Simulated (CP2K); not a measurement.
# GFN2-xTB run of TaH2O2F3 (SMILES [OH][Ta]([OH])([F])([F])[F])

Aim: the vertical electron affinity of TaH2O2F3 at GFN2-xTB, from 2 runs. 

The results are computed with CP2K 2026.2.

6 further runs of the same task are left out: 6 set aside as unsound or not needed.

## (1) Starting point

The species is TaH2O2F3 (8 atoms), meant as a singlet with charge 0. SMILES: `[OH][Ta]([OH])([F])([F])[F]`. The shape is that of a PBE0-D4/def2-TZVP optimisation. This is one conformer, not always the lowest.

Bond lengths: O1–Ta2 1.882 Å, Ta2–O3 1.883 Å, Ta2–F4 1.884 Å, Ta2–F5 1.871 Å, Ta2–F6 1.871 Å, O1–H7 0.960 Å, O3–H8 0.953 Å. Some angles: O1–Ta2–O3 94.7°, O1–Ta2–F4 91.4°, O1–Ta2–F5 116.8°, O1–Ta2–F6 116.7°, O3–Ta2–F4 173.8°, O3–Ta2–F5 90.1°, O3–Ta2–F6 90.2°, F4–Ta2–F5 87.0°, F4–Ta2–F6 87.1°, F5–Ta2–F6 126.2°.

## (2) Energy and forces at GFN2-xTB

File molecule.inp:

```
&FORCE_EVAL
  METHOD QS
  &DFT
    &QS
      METHOD XTB
      EPS_DEFAULT 1.0E-10
      &XTB
        GFN_TYPE TBLITE
        &TBLITE
          METHOD GFN2
        &END
        CHECK_ATOMIC_CHARGES F
      &END
    &END
    &POISSON
      PERIODIC NONE
      POISSON_SOLVER ANALYTIC
    &END
    &SCF
      SCF_GUESS ATOMIC
      EPS_SCF 1.0E-07
      MAX_SCF 150
      ADDED_MOS 8
      &DIAGONALIZATION
        ALGORITHM STANDARD
      &END
      &MIXING
        METHOD DIRECT_P_MIXING
        ALPHA 0.4
      &END
      &SMEAR ON
        METHOD FERMI_DIRAC
        ELECTRONIC_TEMPERATURE [K] 300
      &END
    &END
    &PRINT
      &MOMENTS
        PERIODIC F
        REFERENCE COM
        MAX_MOMENT 1
      &END
      &MO ON
        ENERGIES T
        OCCUPATION_NUMBERS T
        NDIGITS 6
        &EACH
          QS_SCF 0
        &END
        ADD_LAST NUMERIC
      &END
      &HIRSHFELD OFF
      &END
    &END
  &END
  &SUBSYS
    &CELL
      ABC 15 15.6 14.7
      PERIODIC NONE
    &END
    &COORD
      O      6.212900     6.919050     6.353300
      Ta     7.102300     8.431150     7.035700
      O      8.309600     7.439550     8.086700
      F      5.988100     9.589450     6.052600
      F      8.527300     9.100550     6.024000
      F      6.383900     9.204950     8.580700
      H      6.430500     6.010550     6.572700
      H      9.011900     7.180050     8.676000
    &END
  &END
  &PRINT
    &FORCES ON
    &END
  &END
&END

&GLOBAL
  PROJECT_NAME molecule
  RUN_TYPE ENERGY_FORCE
  PRINT_LEVEL MEDIUM
&END
```

Command:

```console
$ OMP_NUM_THREADS=1 cp2k.psmp -i molecule.inp -o molecule.out
```

Standard output:

```text
CP2K| version string:                                       CP2K version 2026.2
[...]
 GLOBAL| Method name                                                        CP2K
[...]
 GLOBAL| Run type                                                   ENERGY_FORCE
[...]
                             - Atoms:                                          8
[...]
                             - Spherical basis functions:                     31
[...]
 Number of electrons:                                                         40
[...]
  *** SCF run converged in    25 steps ***
[...]
  Fermi energy:                                                -0.36212327661012
[...]
 TB_DIPOLE| Moment [Debye]          1.84404952      -4.67733365       1.72406965
 TB_DIPOLE| Derivative [a.u.]       0.00000000       0.00000000       0.00000000
[...]
 ENERGY| Total FORCE_EVAL ( QS ) energy [hartree]            -25.404029753596614
 FORCES| Atomic forces [hartree/bohr]
 FORCES|   Atom     x               y               z               |f|
 FORCES|      1  7.51370765E-03  6.20771762E-03  6.02618428E-03   1.14589030E-02
 FORCES|      2  7.53148537E-03 -9.87383101E-03  6.75921847E-03   1.41387003E-02
 FORCES|      3 -1.92257251E-02  1.63130103E-02 -1.68356959E-02   3.03180387E-02
 FORCES|      4  4.83899013E-03 -5.58628077E-03  4.31312155E-03   8.55718271E-03
 FORCES|      5 -2.51835746E-04  1.02982350E-03  2.04369957E-03   2.30231744E-03
 FORCES|      6  2.02072279E-03  9.05438561E-04 -6.99107931E-04   2.32204467E-03
 FORCES|      7 -4.19996078E-03 -7.21129085E-03 -3.20923614E-03   8.94100570E-03
 FORCES|      8  1.77261569E-03 -1.78458734E-03  1.60181613E-03   2.98206862E-03
 FORCES| Sum    -3.94649591E-17  1.18178037E-16  2.12503626E-17
 FORCES| Total atomic force                                       1.26392679E-16
[...]
```

It took 0.49 s on 1 thread of Arm Neoverse N1, shared host; peak memory 0.14 GiB.

## (3) The doublet anion, same level

File calc.inp:

```
&GLOBAL
    PROJECT calc
    RUN_TYPE ENERGY_FORCE
    PRINT_LEVEL MEDIUM
&END GLOBAL

&FORCE_EVAL
    METHOD QS
    &DFT
        CHARGE -1
        MULTIPLICITY 2
        LSD T
        &QS
            METHOD XTB
            EPS_DEFAULT 1.0E-10
            &XTB
                GFN_TYPE TBLITE
                &TBLITE
                    METHOD GFN2
                &END TBLITE
                CHECK_ATOMIC_CHARGES F
            &END XTB
        &END QS
        &POISSON
            PERIODIC NONE
            POISSON_SOLVER ANALYTIC
        &END POISSON
        &SCF
            SCF_GUESS ATOMIC
            EPS_SCF 1.0E-07
            MAX_SCF 150
            ADDED_MOS 4
            &DIAGONALIZATION
                ALGORITHM STANDARD
            &END DIAGONALIZATION
            &MIXING
                METHOD DIRECT_P_MIXING
                ALPHA 0.4
            &END MIXING
            &SMEAR ON
                METHOD FERMI_DIRAC
                ELECTRONIC_TEMPERATURE [K] 300
            &END SMEAR
        &END SCF
        &PRINT
            &MOMENTS
                PERIODIC F
                REFERENCE COM
                MAX_MOMENT 1
            &END MOMENTS
            &MO ON
                ENERGIES T
                OCCUPATION_NUMBERS T
                NDIGITS 6
                &EACH
                    QS_SCF 0
                &END EACH
                ADD_LAST NUMERIC
            &END MO
            &HIRSHFELD OFF
            &END HIRSHFELD
        &END PRINT
    &END DFT
    &SUBSYS
        &CELL
            ABC [angstrom] 15 15.6 14.7
            PERIODIC NONE
        &END CELL
        &COORD
            O      6.212900     6.919050     6.353300
            Ta     7.102300     8.431150     7.035700
            O      8.309600     7.439550     8.086700
            F      5.988100     9.589450     6.052600
            F      8.527300     9.100550     6.024000
            F      6.383900     9.204950     8.580700
            H      6.430500     6.010550     6.572700
            H      9.011900     7.180050     8.676000
        &END COORD
    &END SUBSYS
    &PRINT
        &FORCES ON
        &END FORCES
    &END PRINT
&END FORCE_EVAL
```

Command:

```console
$ OMP_NUM_THREADS=1 cp2k.psmp -i calc.inp > calc.out 2>&1
```

Standard output:

```text
CP2K| version string:                                       CP2K version 2026.2
[...]
 GLOBAL| Method name                                                        CP2K
[...]
 GLOBAL| Run type                                                   ENERGY_FORCE
[...]
                             - Atoms:                                          8
[...]
                             - Spherical basis functions:                     31
[...]
 Number of electrons:                                                         21
[...]
  *** SCF run converged in    21 steps ***
[...]
  Fermi energy:                                                -0.07649765969362
[...]
 TB_DIPOLE| Moment [Debye]          1.35147008      -3.08852581       1.25122119
 TB_DIPOLE| Derivative [a.u.]       0.00000000       0.00000000       0.00000000
[...]
 ENERGY| Total FORCE_EVAL ( QS ) energy [hartree]            -25.660031051455402
 FORCES| Atomic forces [hartree/bohr]
 FORCES|   Atom     x               y               z               |f|
 FORCES|      1 -2.08655499E-02 -1.98281694E-02 -1.66761655E-02   3.32659281E-02
 FORCES|      2  2.30900716E-02  1.95679224E-02  1.86833685E-02   3.55685711E-02
 FORCES|      3  1.36596537E-02 -2.76398506E-02  1.25897893E-02   3.33024064E-02
 FORCES|      4 -2.69234775E-02  1.97249671E-02 -2.33945184E-02   4.07584526E-02
 FORCES|      5  1.45417732E-02  3.66965322E-03 -1.12259436E-02   1.87336951E-02
 FORCES|      6 -8.28202275E-03  4.74661060E-03  1.59914632E-02   1.86238854E-02
 FORCES|      7  4.95409912E-03 -5.70453770E-03  4.39148010E-03   8.73898998E-03
 FORCES|      8 -1.74547424E-04  5.46340440E-03 -3.59473512E-04   5.47799924E-03
 FORCES| Sum    -1.51788304E-18  1.47451495E-17  1.56125113E-17
 FORCES| Total atomic force                                       2.15284443E-17
[...]
```

Wall time 0.53 s (1 thread of Arm Neoverse N1, shared host); peak memory 0.14 GiB.

## (4) What came out

At GFN2-xTB:

| quantity | value |
| --- | --- |
| singlet TaH2O2F3: total energy | -25.40403 Eh |
| singlet TaH2O2F3: dipole moment (from atomic charges alone) | 5.32 D |
| singlet TaH2O2F3: HOMO energy | -13.66 eV |
| singlet TaH2O2F3: LUMO energy | -8.98 eV |
| singlet TaH2O2F3: HOMO–LUMO gap | 4.68 eV |
| singlet TaH2O2F3: largest force on an atom | 1.559 eV/Å |
| doublet anion: total energy | -25.66003 Eh |
| doublet anion: HOMO energy (highest over α and β) | -2.15 eV |
| doublet anion: LUMO energy (lowest over α and β) | -2.01 eV |
| doublet anion: largest force on an atom | 2.096 eV/Å |
| vertical electron affinity (to the doublet anion) | 6.966 eV |

**Reading.** At fixed nuclei the extra electron is bound by 6.97 eV (672 kJ/mol). The largest force (singlet TaH2O2F3) is 1.56 eV/Å: the shape isn't a stationary point for this species at this level. A minimal valence basis can't be trusted even for the sign of an electron affinity. xTB total energies overstate such differences by several eV unless an empirical shift is taken off; none is applied here. The dipole (singlet TaH2O2F3) comes from point charges on the atoms alone, without atomic dipoles, so it is partial.
